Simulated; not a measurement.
# TiAu: the cost of one run

Program: an electronic-structure code. Level of theory: DFT r2SCAN, scalar-relativistic, plane waves, PAW. These are calculated values, not measurements.

## Step 1: The structure to begin with

The structure is cubic, space group Pm-3m (No. 221). The conventional cell has a = 3.254 Å, b = 3.254 Å, c = 3.254 Å, α = 90.00°, β = 90.00°, γ = 90.00°. Ti (site symmetry m-3m) has 8 Au at 2.82 Å in its first shell of neighbours. Au (site symmetry m-3m) has 8 Ti at 2.82 Å in its first shell of neighbours.

Coordinates:

```
CELL_PARAMETERS angstrom
3.25400 0.00000 0.00000
0.00000 3.25400 0.00000
0.00000 0.00000 3.25400
ATOMIC_POSITIONS crystal
Ti 0.50000 0.50000 0.50000
Au 0.00000 0.00000 0.00000
```

The cell is taken as given, not relaxed at this level.

## Step 2: The reference cell

Reference values: F = -15668.5350 eV; pressure -1.63 GPa; largest force 0.000 eV/Å; gap on the mesh none (metal). It was computed beforehand with the settings of the runs below.

## Step 3: Next: an energy map of one atom

Atom 2 (Au) is moved by p along (1.000, 0.000, 0.000) and q along (0.000, 1.000, 0.000) (Å), all else fixed; its images in the other cells move with it. Points alike by symmetry are run once.

## Step 4: p = -0.600, q = -0.600

Contents of input.yaml:

```yaml
crystal:
  lattice:
    - [3.254, 0.0, 0.0]
    - [0.0, 3.254, 0.0]
    - [0.0, 0.0, 3.254]
  atoms:
    - { symbol: Ti, position: [0.5, 0.5, 0.5] }
    - { symbol: Au, position: [-0.184388445, -0.184388445, 0.0] }
basis:
  ecutwfc: 500
kpoints:
  mp_grid: { grid: [14, 14, 14] }
hamiltonian:
  xc: r2scan
scf:
  occupations: { method: gaussian, width: 0.15 }
output:
  forces: true
  stress: true
  eigenvalues: true
```

The run is started by

```console
> dft run input.yaml --threads 1 --pin off --max-ram 2560MiB --backend cpu --events-out ev --progress --plain --runs-dir out
```

Q: Estimate wall time and peak memory on 1 thread of Arm Neoverse V2, shared host.

About 50 s, with a peak of 0.7 GiB.
